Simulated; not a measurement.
# CsAg: candidate structures

2 trial structures of CsAg are relaxed, then compared.

Method: DFT PBE, scalar-relativistic, plane waves, PAW.

### Step 1. The system as given

It takes space group Cmcm (No. 63, orthorhombic). Conventional cell: a = 4.858 Å, b = 12.327 Å, c = 4.705 Å, α = 90.00°, β = 90.00°, γ = 90.00°. Around Cs (site symmetry m2m) lie 7 Ag at 3.44 to 3.65 Å. 

Coordinates:

```
CELL_PARAMETERS angstrom
2.42917 -6.16352 0.00000
2.42917 6.16352 0.00000
0.00000 0.00000 4.70493
ATOMIC_POSITIONS crystal
Cs 0.86200 0.13800 0.75000
Cs 0.13800 0.86200 0.25000
Ag 0.58300 0.41700 0.75000
Ag 0.41700 0.58300 0.25000
```

This is candidate A: ScGa type (Cmcm, No. 63).

### Step 2. Quick check of gap, pressure and forces (candidate A)

input.yaml

```yaml
crystal:
  lattice:
    - [2.4291708259, -6.1635226948, 0.0]
    - [2.4291708259, 6.1635226948, 0.0]
    - [0.0, 0.0, 4.7049330517]
  atoms:
    - { symbol: Cs, position: [0.862, 0.138, 0.75] }
    - { symbol: Cs, position: [0.138, 0.862, 0.25] }
    - { symbol: Ag, position: [0.583, 0.417, 0.75] }
    - { symbol: Ag, position: [0.417, 0.583, 0.25] }
basis:
  ecutwfc: 420
kpoints:
  mp_grid: { grid: [4, 4, 4] }
hamiltonian:
  xc: pbe
scf:
  occupations: { method: gaussian, width: 0.1 }
  lower_state_search: "off"
output:
  forces: true
  stress: true
  eigenvalues: true
```

Command:

```sh
> dft run input.yaml --threads 1 --pin off --max-ram 2560MiB --backend cpu --events-out ev --progress --plain --runs-dir out
```

The log of the run, shortened:

```text
Warning: RAYON_NUM_THREADS=1 ignored (pool sized by the plan → 1); use --threads N
[...]
Pseudopotentials: kind: paw
Pseudopotential: Cs, paw, valence charge 9, recommended cutoff 420 eV (normal), Cs.paw
Pseudopotential: Ag, paw, valence charge 19, recommended cutoff 420 eV (normal), Ag.paw
Functional definition: PBE
[...]
Crystal: 4 atoms, lattice volume = 140.887 Å³
Basis set: ecut = 420 eV, 2743 PW (Γ), exchange–correlation on 90×90×64 points (8 copies of the dense FFT grid, shifted against one another)
Bands: 34, of which v1, the nominal top of the filled ones, is band 28 counted from 1 (27 counted from 0)
Symmetry: 8 space group operations
Space group: Cmcm (ITA 63), of the structure as read, at distance tolerance 5.2e-5 Å
[...]
SCF converged after 7 iterations
Free energy (F): -26521.903974 eV
[...]
E sigma→0 (E₀):  -26521.903971 eV
Entropy (-TS):   -0.000007 eV (-0.002 meV/atom)
Fermi energy:    8.900051 eV
[...]
--- Forces (eV/Å), atoms counted from 1 ---
  atom   1  Cs     0.00000000     0.03407906     0.00000000
  atom   2  Cs     0.00000000    -0.03407906     0.00000000
  atom   3  Ag     0.00000000     0.56871345     0.00000000
  atom   4  Ag     0.00000000    -0.56871345     0.00000000
[...]
--- Stress (GPa, compression-positive) ---
        4.711531       0.000000       0.000000
        0.000000       3.985257       0.000000
        0.000000       0.000000       4.159448
  P = ⅓ Tr σ = 4.2854 GPa (42.854 kbar)
--- Band table (eV; the first three rows and the last of 21) ---
[...]
```

It took 4.8 s on 1 thread of Arm Neoverse V2, shared host; peak memory 0.41 GiB.

From the probe: pressure 4.3 GPa, largest force 0.57 eV/Å, gap on this mesh 0.50 eV. With stress or forces this large, a rough relaxation on a coarse mesh goes ahead of the careful one.

### Step 3. A loose first relaxation (candidate A)

input.yaml: that of step 2 with these lines changed.

```diff
@@ -23 +23,6 @@
   eigenvalues: true
+relax:
+  adjacent_minimum: "off"
+  f_tol: 0.04
+  max_steps: 70
+  cell: { stress_tol: 0.4 }
```

Command:

```sh
> dft run input.yaml --threads 1 --pin off --max-ram 2560MiB --backend cpu --events-out ev --progress --plain --runs-dir out
```

The log of the run:

```text
Warning: RAYON_NUM_THREADS=1 ignored (pool sized by the plan → 1); use --threads N
Engine: dft, aarch64-unknown-linux-gnu
[... 4 set-up lines as earlier in the session ...]
  parameter kappa = 0.804
  parameter beta = 0.06672455060314922
  exchange = pbe_x(kappa = kappa, mu = beta*pi^2/3)
  correlation = pbe_c(beta = beta)
Crystal: 4 atoms, lattice volume = 140.887 Å³
Basis set: ecut = 420 eV, 2743 PW (Γ), exchange–correlation on 90×90×64 points (8 copies of the dense FFT grid, shifted against one another)
Bands: 34, of which v1, the nominal top of the filled ones, is band 28 counted from 1 (27 counted from 0)
[... 2 set-up lines as earlier in the session ...]
k-points: 21 of 64
Non-local potential: Cs, projectors of the file, l = 0: 3, l = 1: 2, l = 2: 2, l = 3: 2
Non-local potential: Ag, projectors of the file, l = 0: 3, l = 1: 2, l = 2: 2, l = 3: 1
PAW form: soft (Blöchl's): semilocal exchange-correlation on the pseudo side does not see the compensation charge
PAW one-centre angular grid: Cs, 194 points (default); XC on 64 Gauss nodes
PAW one-centre angular grid: Ag, 590 points (default); XC on 64 Gauss nodes
Initial density: superposition of atomic densities (neutral atoms: chi_scale 0, normalization atom), corrected by the library's trained network
Initial wavefunctions: pseudopotential atomic-orbital guess
Functional: x = pbe(κ = 0.804, μ = 0.2195149727645171), c = pbe(β = 0.06672455060314922)
SCF iter   1: F=—  HF=-26521.901971 eV  |F-HF|=—  |Δ(HF+E_count)|=         —  Δρ=1.28e-3  dr2=4.96e-3  ethr=1.77e-3  ⟨swp⟩=7.5  Hψ=3010  notcnv=0
preconditioner: auto → Resta (q_TF=auto, 2.339 Å⁻¹)  ε∞=6.6  [insulator: Δε(μ)=0.509 eV  Ē_g=7.956 eV  σ=0.100 eV  W_gap=1.00  n_scr=26 (ndim 8)  ℏωp=18.8 eV  f_vac=0.034  D(μ)=0.00/eV (n_scr^D=0)  ε∞_Penn≈6.6]
SCF iter   2: F=—  HF=-26521.903758 eV  |F-HF|=—  |Δ(HF+E_count)|=   1.79e-3  Δρ=8.31e-4  dr2=1.80e-3  ethr=8.86e-6  ⟨swp⟩=2.0  Hψ=1268  notcnv=0
SCF iter   3: F=—  HF=-26521.903881 eV  |F-HF|=—  |Δ(HF+E_count)|=   1.23e-4  Δρ=5.00e-4  dr2=6.24e-4  ethr=3.22e-6  ⟨swp⟩=2.0  Hψ=1076  notcnv=0
SCF iter   4: F=—  HF=-26521.903928 eV  |F-HF|=—  |Δ(HF+E_count)|=   4.71e-5  Δρ=1.64e-4  dr2=7.20e-5  ethr=1.11e-6  ⟨swp⟩=2.0  Hψ=1056  notcnv=0
SCF iter   5: F=—  HF=-26521.903964 eV  |F-HF|=—  |Δ(HF+E_count)|=   3.55e-5  Δρ=4.46e-5  dr2=5.18e-6  ethr=1.29e-7  ⟨swp⟩=2.0  Hψ=1063  notcnv=0
SCF iter   6: F=—  HF=-26521.903973 eV  |F-HF|=—  |Δ(HF+E_count)|=   9.71e-6  Δρ=1.74e-5  dr2=4.83e-7  ethr=9.25e-9  ⟨swp⟩=2.0  Hψ=1096  notcnv=0
SCF iter   7: F=-26521.903974 eV  HF=-26521.903974 eV  |F-HF|=3.04e-8  |Δ(HF+E_count)|=   9.38e-7  Δρ=2.91e-6  dr2=1.18e-8  ethr=1.79e-10  ⟨swp⟩=9.2  Hψ=3256  notcnv=0
SCF 1 converged in 7 iterations: F = -26521.903974 eV  dr2 = 1.18e-8
relax step   1: F+E_penalty+E_count = -26521.90397424 eV  Δ(F+E_penalty+E_count) = +0.000e0 eV  max|allowed force component| = 5.687e-1 eV/Å  Δτ_max = 0.0000 Å  P = +4.285 GPa  Ω = 140.887 Å³  (7 SCF iters, dr2 threshold 1.00e-7 eV, accepted)
Crystal: 4 atoms, lattice volume = 160.230 Å³
Basis set: ecut = 420 eV, 3141 PW (Γ), exchange–correlation on 90×90×64 points (8 copies of the dense FFT grid, shifted against one another)
Initial density: handed on by an earlier stage of this run
Initial wavefunctions: those handed on with the density
iter 1 solved again at ethr=6.09e-4 eV; its pass at ethr=3.10e-3 eV (dr2=3.41e-1 eV) is discarded
SCF iter   1: F=—  HF=-26522.477458 eV  |F-HF|=—  |Δ(HF+E_count)|=         —  Δρ=1.23e-2  dr2=3.43e-1  ethr=6.09e-4  ⟨swp⟩=1.0  Hψ=4183  notcnv=0
preconditioner: auto → Resta (q_TF=auto, 2.290 Å⁻¹)  ε∞=6.0  [insulator: Δε(μ)=0.213 eV  Ē_g=7.909 eV  σ=0.100 eV  W_gap=0.87  n_scr=26 (ndim 8)  ℏωp=17.6 eV  f_vac=0.065  D(μ)=0.23/eV (n_scr^D=0)  ε∞_Penn≈6.0]
SCF iter   2: F=—  HF=-26522.385679 eV  |F-HF|=—  |Δ(HF+E_count)|=   9.18e-2  Δρ=5.69e-3  dr2=4.31e-2  ethr=6.09e-4  ⟨swp⟩=2.0  Hψ=1089  notcnv=0
SCF iter   3: F=—  HF=-26522.374656 eV  |F-HF|=—  |Δ(HF+E_count)|=   1.10e-2  Δρ=1.82e-3  dr2=6.60e-3  ethr=7.70e-5  ⟨swp⟩=2.0  Hψ=1134  notcnv=0
SCF iter   4: F=—  HF=-26522.373746 eV  |F-HF|=—  |Δ(HF+E_count)|=   9.10e-4  Δρ=7.83e-4  dr2=9.54e-4  ethr=1.18e-5  ⟨swp⟩=2.0  Hψ=931  notcnv=0
SCF iter   5: F=—  HF=-26522.373662 eV  |F-HF|=—  |Δ(HF+E_count)|=   8.31e-5  Δρ=1.15e-4  dr2=3.60e-5  ethr=1.70e-6  ⟨swp⟩=2.7  Hψ=1224  notcnv=0
SCF iter   6: F=—  HF=-26522.373580 eV  |F-HF|=—  |Δ(HF+E_count)|=   8.26e-5  Δρ=1.76e-5  dr2=8.65e-7  ethr=6.44e-8  ⟨swp⟩=2.0  Hψ=1064  notcnv=0  defer=2
SCF iter   7: F=-26522.373581 eV  HF=-26522.373581 eV  |F-HF|=9.07e-8  |Δ(HF+E_count)|=   7.96e-7  Δρ=5.94e-6  dr2=7.24e-8  ethr=7.14e-10  ⟨swp⟩=9.5  Hψ=3303  notcnv=0
SCF 2 converged in 7 iterations: F = -26522.373581 eV  dr2 = 7.24e-8
relax step   2: F+E_penalty+E_count = -26522.37358072 eV  Δ(F+E_penalty+E_count) = -4.696e-1 eV  max|allowed force component| = 3.081e-1 eV/Å  Δτ_max = 0.1447 Å  P = +1.663 GPa  Ω = 160.230 Å³  energy of the carried Pulay correction = -2.009e-3 eV  (7 SCF iters, dr2 threshold 4.00e-7 eV, accepted)
Crystal: 4 atoms, lattice volume = 176.941 Å³
Basis set: ecut = 420 eV, 3467 PW (Γ), exchange–correlation on 90×90×64 points (8 copies of the dense FFT grid, shifted against one another)
iter 1 solved again at ethr=6.22e-4 eV; its pass at ethr=3.10e-3 eV (dr2=3.49e-1 eV) is discarded
SCF iter   1: F=—  HF=-26522.658124 eV  |F-HF|=—  |Δ(HF+E_count)|=         —  Δρ=1.19e-2  dr2=3.68e-1  ethr=6.22e-4  ⟨swp⟩=1.0  Hψ=3732  notcnv=0
preconditioner: auto → Resta (q_TF=auto, 2.252 Å⁻¹)  ε∞=5.7  [insulator: Δε(μ)=0.275 eV  Ē_g=7.718 eV  σ=0.100 eV  W_gap=0.95  n_scr=34 (ndim 8)  ℏωp=16.7 eV  f_vac=0.087  D(μ)=0.11/eV (n_scr^D=0)  ε∞_Penn≈5.7]
SCF iter   2: F=—  HF=-26522.556652 eV  |F-HF|=—  |Δ(HF+E_count)|=   1.01e-1  Δρ=5.34e-3  dr2=4.82e-2  ethr=6.22e-4  ⟨swp⟩=2.0  Hψ=1074  notcnv=0
SCF iter   3: F=—  HF=-26522.544182 eV  |F-HF|=—  |Δ(HF+E_count)|=   1.25e-2  Δρ=1.44e-3  dr2=4.09e-3  ethr=8.60e-5  ⟨swp⟩=2.0  Hψ=966  notcnv=0
SCF iter   4: F=—  HF=-26522.543929 eV  |F-HF|=—  |Δ(HF+E_count)|=   2.53e-4  Δρ=7.43e-4  dr2=8.03e-4  ethr=7.30e-6  ⟨swp⟩=2.0  Hψ=1089  notcnv=0
SCF iter   5: F=—  HF=-26522.543889 eV  |F-HF|=—  |Δ(HF+E_count)|=   4.05e-5  Δρ=1.02e-4  dr2=2.50e-5  ethr=1.43e-6  ⟨swp⟩=2.0  Hψ=1314  notcnv=0
SCF iter   6: F=—  HF=-26522.543888 eV  |F-HF|=—  |Δ(HF+E_count)|=   7.38e-7  Δρ=1.99e-5  dr2=1.39e-6  ethr=4.47e-8  ⟨swp⟩=2.0  Hψ=1096  notcnv=0
SCF iter   7: F=-26522.543889 eV  HF=-26522.543889 eV  |F-HF|=1.04e-7  |Δ(HF+E_count)|=   1.11e-6  Δρ=4.79e-6  dr2=7.16e-8  ethr=7.14e-10  ⟨swp⟩=8.1  Hψ=3306  notcnv=0
SCF 3 converged in 7 iterations: F = -26522.543889 eV  dr2 = 7.16e-8
relax step   3: F+E_penalty+E_count = -26522.54388910 eV  Δ(F+E_penalty+E_count) = -1.703e-1 eV  max|allowed force component| = 1.232e-1 eV/Å  Δτ_max = 0.1598 Å  P = +0.286 GPa  Ω = 176.941 Å³  energy of the carried Pulay correction = -3.549e-3 eV  (7 SCF iters, dr2 threshold 4.00e-7 eV, accepted)
Crystal: 4 atoms, lattice volume = 182.366 Å³
Basis set: ecut = 420 eV, 3563 PW (Γ), exchange–correlation on 90×90×64 points (8 copies of the dense FFT grid, shifted against one another)
iter 1 solved again at ethr=9.50e-5 eV; its pass at ethr=3.10e-3 eV (dr2=5.32e-2 eV) is discarded
SCF iter   1: F=—  HF=-26522.579312 eV  |F-HF|=—  |Δ(HF+E_count)|=         —  Δρ=5.12e-3  dr2=5.62e-2  ethr=9.50e-5  ⟨swp⟩=1.0  Hψ=3641  notcnv=0
preconditioner: auto → Resta (q_TF=auto, 2.241 Å⁻¹)  ε∞=5.7  [insulator: Δε(μ)=0.432 eV  Ē_g=7.635 eV  σ=0.100 eV  W_gap=1.00  n_scr=34 (ndim 8)  ℏωp=16.5 eV  f_vac=0.098  D(μ)=0.01/eV (n_scr^D=0)  ε∞_Penn≈5.7]
SCF iter   2: F=—  HF=-26522.562593 eV  |F-HF|=—  |Δ(HF+E_count)|=   1.67e-2  Δρ=2.33e-3  dr2=7.86e-3  ethr=9.50e-5  ⟨swp⟩=2.0  Hψ=964  notcnv=0
SCF iter   3: F=—  HF=-26522.560415 eV  |F-HF|=—  |Δ(HF+E_count)|=   2.18e-3  Δρ=6.15e-4  dr2=8.03e-4  ethr=1.40e-5  ⟨swp⟩=2.0  Hψ=1028  notcnv=0
SCF iter   4: F=—  HF=-26522.560415 eV  |F-HF|=—  |Δ(HF+E_count)|=   4.27e-7  Δρ=4.09e-4  dr2=2.58e-4  ethr=1.43e-6  ⟨swp⟩=2.0  Hψ=1190  notcnv=0
SCF iter   5: F=—  HF=-26522.560406 eV  |F-HF|=—  |Δ(HF+E_count)|=   8.98e-6  Δρ=6.01e-5  dr2=8.91e-6  ethr=4.61e-7  ⟨swp⟩=2.3  Hψ=1232  notcnv=0
SCF iter   6: F=—  HF=-26522.560414 eV  |F-HF|=—  |Δ(HF+E_count)|=   7.13e-6  Δρ=1.10e-5  dr2=4.32e-7  ethr=1.59e-8  ⟨swp⟩=2.0  Hψ=1103  notcnv=0
SCF iter   7: F=-26522.560414 eV  HF=-26522.560414 eV  |F-HF|=3.54e-8  |Δ(HF+E_count)|=   3.09e-7  Δρ=3.15e-6  dr2=3.26e-8  ethr=7.14e-10  ⟨swp⟩=6.3  Hψ=3161  notcnv=0
SCF 4 converged in 7 iterations: F = -26522.560414 eV  dr2 = 3.26e-8
relax step   4: F+E_penalty+E_count = -26522.56041392 eV  Δ(F+E_penalty+E_count) = -1.652e-2 eV  max|allowed force component| = 1.594e-2 eV/Å  Δτ_max = 0.0765 Å  P = +0.031 GPa  Ω = 182.366 Å³  energy of the carried Pulay correction = -4.015e-3 eV  (7 SCF iters, dr2 threshold 4.00e-7 eV, accepted)
Basis set: ecut = 420 eV, 3563 PW (Γ), exchange–correlation on 100×100×72 points (8 copies of the dense FFT grid, shifted against one another)
Initial wavefunctions: pseudopotential atomic-orbital guess (no wavefunctions were taken with the density)
iter 1 solved again at ethr=2.99e-7 eV; its pass at ethr=3.10e-3 eV (dr2=1.67e-4 eV) is discarded
SCF iter   1: F=—  HF=-26522.560491 eV  |F-HF|=—  |Δ(HF+E_count)|=         —  Δρ=4.82e-4  dr2=2.66e-5  ethr=2.99e-7  ⟨swp⟩=3.1  Hψ=4907  notcnv=0
preconditioner: auto → Resta (q_TF=auto, 2.241 Å⁻¹)  ε∞=5.7  [insulator: Δε(μ)=0.435 eV  Ē_g=7.603 eV  σ=0.100 eV  W_gap=1.00  n_scr=34 (ndim 8)  ℏωp=16.5 eV  f_vac=0.098  D(μ)=0.01/eV (n_scr^D=0)  ε∞_Penn≈5.7]
SCF iter   2: F=—  HF=-26522.565596 eV  |F-HF|=—  |Δ(HF+E_count)|=   5.10e-3  Δρ=2.47e-4  dr2=9.07e-6  ethr=4.76e-8  ⟨swp⟩=2.0  Hψ=1093  notcnv=0
SCF iter   3: F=—  HF=-26522.567006 eV  |F-HF|=—  |Δ(HF+E_count)|=   1.41e-3  Δρ=1.05e-4  dr2=1.26e-6  ethr=1.62e-8  ⟨swp⟩=2.0  Hψ=1057  notcnv=0
SCF iter   4: F=—  HF=-26522.567327 eV  |F-HF|=—  |Δ(HF+E_count)|=   3.20e-4  Δρ=2.24e-5  dr2=7.99e-8  ethr=2.25e-9  ⟨swp⟩=2.0  Hψ=1061  notcnv=0
SCF iter   5: F=—  HF=-26522.567340 eV  |F-HF|=—  |Δ(HF+E_count)|=   1.38e-5  Δρ=3.04e-6  dr2=4.49e-9  ethr=1.43e-10  ⟨swp⟩=2.0  Hψ=1066  notcnv=0
SCF iter   6: F=-26522.567340 eV  HF=-26522.567340 eV  |F-HF|=1.45e-9  |Δ(HF+E_count)|=   2.35e-7  Δρ=5.02e-7  dr2=9.29e-10  ethr=4.57e-12  ⟨swp⟩=5.4  Hψ=2559  notcnv=0
SCF 5 converged in 6 iterations: F = -26522.567340 eV  dr2 = 9.29e-10
relax step   5: F+E_penalty+E_count = -26522.56734050 eV  Δ(F+E_penalty+E_count) = -6.927e-3 eV  max|allowed force component| = 1.620e-2 eV/Å  Δτ_max = 0.0000 Å  P = +0.124 GPa  Ω = 182.366 Å³  stress off target by 1.66e-1 GPa  SCF on the basis re-selected at this cell (its energy is not comparable with the rows above)  (6 SCF iters)
basis re-selected at this cell: Δ(F+E_penalty+E_count) = -6.927e-3 eV, ΔP = +0.093 GPa vs the last step (what re-selecting the basis moved, of the pressure what is left beyond the Pulay correction that the steps carried, after the strain that the cell walked since its last selection, with what the two solves' SCF thresholds leave and, on support functions, any second-order correction that the steps lacked; it is no measure of the basis error at this ecutwfc). The dense FFT grid was sized anew with the basis: this SCF ran on 50×50×36 points, the steps before it on 45×45×32, so part of this shift can come from that change (see relax.cell in the input reference). This SCF's stress stands 1.66e-1 GPa from its target on what of the cell is left free (relax.cell.stress_tol is 4.00e-1 GPa) and its largest allowed force component is 1.62e-2 eV/Å (relax.f_tol is 4.00e-2 eV/Å): within both
SCF converged after 6 iterations
Free energy (F): -26522.567340 eV
Harris-Foulkes:  -26522.567340 eV  (|F-HF|=1.45e-9)
Internal energy: -26522.567310 eV  (E = F + TS)
E sigma→0 (E₀):  -26522.567325 eV
Entropy (-TS):   -0.000031 eV (-0.008 meV/atom)
Fermi energy:    6.326402 eV
--- Per-component energies (eV) ---
  E_band       = -967.059727
  E_kinetic    = 1341.580287
  E_local      = -9127.502828  (includes V_loc(G=0)·N_el)
  E_nonlocal   = 220.385141
  E_hartree    = 4093.931853
  E_xc         = -716.979158
  E_vxc        = -720.519646  (∫ρ·V_xc dr)
  E_paw        = -17939.351082  (= ΣΔE_a)
  E_vpaw       = -868.869747  (= ΣTr[D̂ρ^β])
  E_aug_tail   = 0.000626  (compensation charges beyond the density's cutoff)
  E_ewald      = -4394.632148
  E_smearing   = -0.000031  (= −TS)
  E_closure    = 0.000000  (closes the sum)
  Σ components = -26522.567340   (vs F -26522.567340, Δ=0.00e0)
--- Forces (eV/Å), atoms counted from 1 ---
  atom   1  Cs    -0.00000000    -0.00699003    -0.00000000
  atom   2  Cs     0.00000000     0.00699003     0.00000000
  atom   3  Ag    -0.00000000     0.01620115    -0.00000000
  atom   4  Ag     0.00000000    -0.01620115     0.00000000
  max |Σ_I F_I| component: 2.78e-17 eV/Å
--- Stress (GPa, compression-positive) ---
        0.165533      -0.000000      -0.000000
       -0.000000       0.136893      -0.000000
       -0.000000      -0.000000       0.070213
  P = ⅓ Tr σ = 0.1242 GPa (1.242 kbar)
--- Band table (eV; the first three rows and the last of 21) ---
  k-point 0: bands = ["-85.2394", "-85.2346", "-48.7435", "-48.7374", "-48.7372", "-48.7158", "-48.7037", "-48.6813", "-16.6058", "-16.5520", "-3.6916", "-3.5023", "-3.4401", "-3.3233", "-3.2836", "-3.2616", "1.8277", "1.9932", "2.0564", "2.1304", "2.3245", "2.4759", "2.5593", "2.5725", "2.6833", "2.7683", "2.9964", "5.7804", "7.8775", "8.0867", "8.2273", "8.7427", "9.4160", "9.6340"]
  k-point 1: bands = ["-85.2387", "-85.2353", "-48.7426", "-48.7381", "-48.7342", "-48.7189", "-48.7004", "-48.6846", "-16.5953", "-16.5572", "-3.6236", "-3.5519", "-3.4183", "-3.4018", "-3.3354", "-3.3168", "1.8249", "1.8416", "2.0551", "2.2610", "2.3631", "2.3793", "2.5029", "2.6633", "2.7489", "2.9379", "3.3500", "5.9291", "7.1616", "8.0553", "8.1941", "8.6893", "8.9694", "8.9830"]
  k-point 2: bands = ["-85.2370", "-85.2370", "-48.7404", "-48.7404", "-48.7265", "-48.7265", "-48.6926", "-48.6926", "-16.5737", "-16.5737", "-3.5595", "-3.5595", "-3.4616", "-3.4616", "-3.3719", "-3.3719", "1.7742", "1.7742", "2.1621", "2.1621", "2.3642", "2.3642", "2.6230", "2.6230", "2.9095", "2.9095", "4.5916", "4.5916", "7.7642", "7.7642", "8.2068", "8.2068", "8.6088", "8.6088"]
  k-point 20: bands = ["-85.2370", "-85.2370", "-48.7404", "-48.7404", "-48.7265", "-48.7265", "-48.6926", "-48.6926", "-16.5735", "-16.5735", "-3.7345", "-3.7345", "-3.3710", "-3.3710", "-3.2818", "-3.2818", "1.7821", "1.7821", "2.1439", "2.1439", "2.3445", "2.3445", "2.6226", "2.6226", "2.9513", "2.9513", "4.7767", "4.7767", "7.0059", "7.0059", "8.7741", "8.7741", "9.4078", "9.4078"]
--- Relaxed structure (4 steps of the walk, 4 accepted, 1 SCFs on fresh bases) ---
  F+E_penalty+E_count = -26522.56734050 eV   max|allowed force component| = 1.620e-2 eV/Å   (the final SCF, on the basis selected at the relaxed cell)
  cell:  # Å, volume = 182.3656 Å³
    - [2.654278630714193, -6.6886944742498535, 0.0]
    - [2.654278630714193, 6.6886944742498535, 0.0]
    - [0.0, 0.0, 5.136001253729493]
  atoms:
    - { symbol: Cs, position: [0.8569880784117457, 0.14301192158825415, 0.75] }
    - { symbol: Cs, position: [0.14301192158825415, 0.8569880784117457, 0.25] }
    - { symbol: Ag, position: [0.5520946088987281, 0.44790539110127175, 0.75] }
    - { symbol: Ag, position: [0.44790539110127175, 0.5520946088987281, 0.25] }
```

It took 27 s on 1 thread of Arm Neoverse V2, shared host; peak memory 0.47 GiB.

Step by step:

| step | energy from step 1 (eV/cell) | largest force component (eV/Å) | pressure (GPa) | volume (Å³) |
| --- | --- | --- | --- | --- |
| 1 | 0.0000 | 0.5687 | 4.29 | 140.89 |
| 2 | -0.4696 | 0.3081 | 1.66 | 160.23 |
| 3 | -0.6399 | 0.1232 | 0.29 | 176.94 |
| 4 | -0.6564 | 0.0159 | 0.03 | 182.37 |
| 5 | -0.6634 | 0.0162 | 0.12 | 182.37 |

Step 1 is the start. Step 5 repeats the geometry before it on a plane-wave basis chosen anew for that cell, so its energy need not be comparable with the rows above.

Lengths and angles in the start's conventional setting:

|  | before | after | change |
| --- | --- | --- | --- |
| a (Å) | 4.858 | 5.309 | +9.3 % |
| b (Å) | 12.327 | 13.377 | +8.5 % |
| c (Å) | 4.705 | 5.136 | +9.2 % |
| volume (Å³/atom) | 35.22 | 45.59 | +29.4 % |
| shortest distance (Å) | 3.118 | 2.922 | -6.3 % |
| space group (0.01 Å) | Cmcm | Cmcm | same |

Forces and stress were held to the start's 8 operations: a distortion of lower symmetry was not tested.

[end of part 1 of 4]
